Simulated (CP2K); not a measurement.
**InCl2O (SMILES [O][In]([Cl])[Cl]) at USCS-MP2/ccGRB-D (density fitting, core potential, ngrids 5, wfc cutoff 200 Ry)**

What is the vertical ionisation energy of InCl2O at USCS-MP2/ccGRB-D (density fitting, core potential, ngrids 5, wfc cutoff 200 Ry)? 

Program for the calculation: CP2K 2026.2.

1 further run of the same task is left out (set aside as unsound or not needed).

### Step 1. The system as given

The species is InCl2O (4 atoms), meant as a doublet with charge 0. SMILES: `[O][In]([Cl])[Cl]`. The shape is that of a PBE0-D4/def2-TZVP optimisation.

Bond lengths: O1–In2 1.989 Å, In2–Cl3 2.293 Å, In2–Cl4 2.293 Å. Angles: O1–In2–Cl3 119.2°, O1–In2–Cl4 119.2°, Cl3–In2–Cl4 121.6°.

### Step 2. The energy at USCS-MP2/ccGRB-D (density fitting, core potential, ngrids 5, wfc cutoff 200 Ry)

run.inp reads:

```
&GLOBAL
  PROJECT run
  RUN_TYPE ENERGY
  PRINT_LEVEL MEDIUM
&END GLOBAL

&FORCE_EVAL
  METHOD QS
  &DFT
    BASIS_SET_FILE_NAME BASIS_ccGRB_UZH
    POTENTIAL_FILE_NAME POTENTIAL_UZH
    AUTO_BASIS RI_AUX MEDIUM
    MULTIPLICITY 2
    UKS T
    &QS
      METHOD GAPW
      EPS_DEFAULT 1.0E-10
    &END QS
    &MGRID
      CUTOFF 250
      REL_CUTOFF 50
      NGRIDS 5
    &END MGRID
    &POISSON
      PERIODIC NONE
      POISSON_SOLVER WAVELET
    &END POISSON
    &SCF
      SCF_GUESS ATOMIC
      EPS_SCF 5.0E-07
      MAX_SCF 60
      ADDED_MOS 3
      &DIAGONALIZATION
        ALGORITHM STANDARD
      &END DIAGONALIZATION
      &MIXING
        METHOD DIRECT_P_MIXING
        ALPHA 0.4
      &END MIXING
    &END SCF
    &XC
      &XC_FUNCTIONAL NONE
      &END XC_FUNCTIONAL
      &HF
        FRACTION 1
        &SCREENING
          EPS_SCHWARZ 1.0E-09
        &END SCREENING
        &MEMORY
          MAX_MEMORY 1050
        &END MEMORY
      &END HF
      &WF_CORRELATION
        &RI_MP2
        &END RI_MP2
        SCALE_S 1.2
        SCALE_T 0.333333
        MEMORY 900
        &INTEGRALS
          ERI_METHOD GPW
          &WFC_GPW
            CUTOFF 200
            REL_CUTOFF 35
          &END WFC_GPW
        &END INTEGRALS
      &END WF_CORRELATION
    &END XC
    &PRINT
      &MOMENTS
        PERIODIC F
        REFERENCE COM
        MAX_MOMENT 1
      &END MOMENTS
      &MO ON
        ENERGIES T
        OCCUPATION_NUMBERS T
        NDIGITS 6
        &EACH
          QS_SCF 0
        &END EACH
        ADD_LAST NUMERIC
      &END MO
      &HIRSHFELD OFF
      &END HIRSHFELD
    &END PRINT
  &END DFT
  &SUBSYS
    &CELL
      ABC 10.2 10.2 10.2
      PERIODIC NONE
    &END CELL
    &COORD
      O      0.606300     1.014000     1.667600
      In     0.031700     0.016000     0.045400
      Cl     0.741600    -2.145000    -0.248200
      Cl    -1.324100     1.054700    -1.485200
    &END COORD
    &TOPOLOGY
      &CENTER_COORDINATES
      &END CENTER_COORDINATES
    &END TOPOLOGY
    &KIND O
      BASIS_SET ccGRB-D-q6
      POTENTIAL GTH-PBE0-q6
    &END KIND
    &KIND In
      BASIS_SET ccGRB-D-q13
      POTENTIAL GTH-PBE0-q13
    &END KIND
    &KIND Cl
      BASIS_SET ccGRB-D-q7
      POTENTIAL GTH-PBE0-q7
    &END KIND
  &END SUBSYS
&END FORCE_EVAL
```

The run is started by

```bash
$ OMP_NUM_THREADS=1 cp2k.psmp -i run.inp -o run.out
```

The program printed:

```text
CP2K| version string:                                       CP2K version 2026.2
[...]
 GLOBAL| Method name                                                        CP2K
[...]
 GLOBAL| Run type                                                         ENERGY
[...]
 DFT| Spin unrestricted (spin-polarized) Kohn-Sham calculation               UKS
 DFT| Multiplicity                                                             2
[...]
 DFT| Charge                                                                   0
[...]
 QS| Method:                                                                GAPW
[...]
 QS| Density cutoff [a.u.]:                                                125.0
[...]
 QS| Relative density cutoff [a.u.]:                                        25.0
[...]
                             - Atoms:                                          4
[...]
                             - Spherical basis functions:                     57
[...]
 Number of electrons:                                                         17
[...]
     1 P_Mix/Diag. 0.40E+00    2.7     0.74849666      -100.0734169961 -1.00E+02
[...]
    25 DIIS/Diag.  0.29E-06    0.4     0.00000046      -100.5370503755 -1.04E-12
  *** SCF run converged in    25 steps ***
[...]
  Overlap energy of the core charge distribution:               0.00000000818075
  Self energy of the core charge distribution:               -197.71647581051963
  Core Hamiltonian energy:                                     54.70757548793808
  Hartree energy:                                             120.75316999284850
  Exchange-correlation energy:                                  0.00000000000000
  Hartree-Fock Exchange energy:                               -14.20459758425833
[...]
  Ideal and single determinant S**2 :                    0.750000       0.770055
[...]
                     Mulliken Population Analysis
 #  Atom  Element  Kind  Atomic population (alpha,beta) Net charge  Spin moment
       1     O        1         3.805407     2.709628    -0.515036     1.095779
       2     In       2         5.852943     5.941207     1.205850    -0.088264
       3     Cl       3         3.670832     3.674589    -0.345421    -0.003757
       4     Cl       3         3.670818     3.674576    -0.345393    -0.003758
 # Total charge and spin       17.000000    16.000000    -0.000000     1.000000
[...]
  Dipole moment [Debye]
    X= -0.9476143E-01 Y= -0.1634168E+00 Z= -0.2660178E+00  Total=      0.3262671
[...]
 *** WARNING in pw/ps_wavelet_methods.F:234 :: Density non-zero on the ***
 *** edges of the unit cell: wrong results in WAVELET solver           ***
 *** WARNING in pw/ps_wavelet_methods.F:234 :: Density non-zero on the ***
 *** edges of the unit cell: wrong results in WAVELET solver           ***
[...]
 *** WARNING in pw/ps_wavelet_methods.F:234 :: Density non-zero on the ***
 *** edges of the unit cell: wrong results in WAVELET solver           ***
[...]
 ENERGY| Total FORCE_EVAL ( QS ) energy [hartree]           -100.983620980989201
[...]
```

Run time: 2 min. Hardware: 1 thread of Arm Neoverse V2, shared host; peak memory 0.62 GiB.

### Step 3. The singlet cation, same level

gas.inp reads:

```
&FORCE_EVAL
  METHOD Quickstep
  &DFT
    BASIS_SET_FILE_NAME BASIS_ccGRB_UZH
    POTENTIAL_FILE_NAME POTENTIAL_UZH
    AUTO_BASIS RI_AUX MEDIUM
    CHARGE 1
    &QS
      METHOD GAPW
      EPS_DEFAULT 1.0E-10
    &END
    &MGRID
      CUTOFF 250
      REL_CUTOFF 50
      NGRIDS 5
    &END
    &POISSON
      PERIODIC NONE
      POISSON_SOLVER WAVELET
    &END
    &SCF
      SCF_GUESS ATOMIC
      EPS_SCF 5.0E-07
      MAX_SCF 150
      ADDED_MOS 10
      &DIAGONALIZATION
        ALGORITHM STANDARD
      &END
      &MIXING
        METHOD DIRECT_P_MIXING
        ALPHA 0.4
      &END
    &END
    &XC
      &XC_FUNCTIONAL NONE
      &END
      &HF
        FRACTION 1
        &SCREENING
          EPS_SCHWARZ 1.0E-09
        &END
        &MEMORY
          MAX_MEMORY 1050
        &END
      &END
      ! correlation from orbitals
      &WF_CORRELATION
        &RI_MP2
        &END
        SCALE_S 1.2
        SCALE_T 0.333333
        MEMORY 900
        &INTEGRALS
          ERI_METHOD GPW
          &WFC_GPW
            CUTOFF 200
            REL_CUTOFF 35
          &END
        &END
      &END
    &END
    ! extra output
    &PRINT
      &MOMENTS
        PERIODIC F
        REFERENCE COM
        MAX_MOMENT 1
      &END
      &MO ON
        ENERGIES T
        OCCUPATION_NUMBERS T
        NDIGITS 6
        &EACH
          QS_SCF 0
        &END
        ADD_LAST NUMERIC
      &END
      &HIRSHFELD OFF
      &END
    &END
  &END
  ! structure
  &SUBSYS
    ! vacuum box
    &CELL
      ABC 10.2 10.2 10.2
      PERIODIC NONE
    &END
    &COORD
      O      0.606300     1.014000     1.667600
      In     0.031700     0.016000     0.045400
      Cl     0.741600    -2.145000    -0.248200
      Cl    -1.324100     1.054700    -1.485200
    &END
    &TOPOLOGY
      &CENTER_COORDINATES
      &END
    &END
    &KIND O
      BASIS_SET ccGRB-D-q6
      POTENTIAL GTH-PBE0-q6
    &END
    &KIND In
      BASIS_SET ccGRB-D-q13
      POTENTIAL GTH-PBE0-q13
    &END
    &KIND Cl
      BASIS_SET ccGRB-D-q7
      POTENTIAL GTH-PBE0-q7
    &END
  &END
&END
&GLOBAL
  PROJECT_NAME gas
  RUN_TYPE ENERGY
  PRINT_LEVEL MEDIUM
&END
```

The run is started by

```bash
$ OMP_NUM_THREADS=1 cp2k.psmp -i gas.inp > gas.out 2>&1
```

The program printed (excerpt; [...] marks lines left out):

```text
CP2K| version string:                                       CP2K version 2026.2
[...]
 GLOBAL| Method name                                                        CP2K
[...]
 GLOBAL| Run type                                                         ENERGY
[...]
 DFT| Spin restricted Kohn-Sham (RKS) calculation                            RKS
 DFT| Multiplicity                                                             1
[...]
 DFT| Charge                                                                   1
[...]
 QS| Method:                                                                GAPW
[...]
 QS| Density cutoff [a.u.]:                                                125.0
[...]
 QS| Relative density cutoff [a.u.]:                                        25.0
[...]
                             - Atoms:                                          4
[...]
                             - Spherical basis functions:                     57
[...]
 Number of electrons:                                                         32
[...]
     1 P_Mix/Diag. 0.40E+00    2.6     1.32004416       -99.1953832509 -9.92E+01
[...]
    30 DIIS/Diag.  0.91E-07    0.3     0.00000007      -100.0455756583 -5.68E-14
  *** SCF run converged in    30 steps ***
[...]
  Overlap energy of the core charge distribution:               0.00000000818075
  Self energy of the core charge distribution:               -197.71647581051963
  Core Hamiltonian energy:                                     54.18170372814269
  Hartree energy:                                             121.41062342835281
  Exchange-correlation energy:                                  0.00000000000000
  Hartree-Fock Exchange energy:                               -13.84294871508593
[...]
                     Mulliken Population Analysis
 #  Atom  Element  Kind  Atomic population                           Net charge
       1     O        1          5.874827                              0.125173
       2     In       2         11.835190                              1.164810
       3     Cl       3          7.144996                             -0.144996
       4     Cl       3          7.144988                             -0.144988
[...]
  Dipole moment [Debye]
    X=  0.1455861E+01 Y=  0.2529634E+01 Z=  0.4111608E+01  Total=      5.0422117
[...]
 ENERGY| Total FORCE_EVAL ( QS ) energy [hartree]           -100.474541144811411
[...]
```

Wall time 2 min (1 thread of Arm Neoverse V2, shared host); peak memory 0.6 GiB.

### Step 4. What came out

At USCS-MP2/ccGRB-D (density fitting, core potential, ngrids 5, wfc cutoff 200 Ry):

| quantity | value |
| --- | --- |
| doublet InCl2O: total energy | -100.98362 Eh |
| doublet InCl2O: dipole moment (of the density that the program reports) | 0.33 D |
| doublet InCl2O: HOMO energy (Hartree–Fock orbitals) (highest over α and β) | -12.47 eV |
| doublet InCl2O: LUMO energy (Hartree–Fock orbitals) (lowest over α and β) | 0.75 eV |
| doublet InCl2O: correlation energy | -446.6 mEh |
| doublet InCl2O: ⟨S²⟩ of the reference determinant | 0.770 |
| singlet cation: total energy | -100.47454 Eh |
| singlet cation: HOMO energy (Hartree–Fock orbitals) | -17.66 eV |
| singlet cation: LUMO energy (Hartree–Fock orbitals) | -10.07 eV |
| singlet cation: HOMO–LUMO gap (Hartree–Fock orbitals) | 7.58 eV |
| singlet cation: correlation energy | -429.0 mEh |
| vertical ionisation energy (to the singlet cation) | 13.853 eV |

The vertical ionisation energy comes to 13.85 eV (1337 kJ/mol). Only the singlet of the ionised species was computed; a triplet could lie lower.
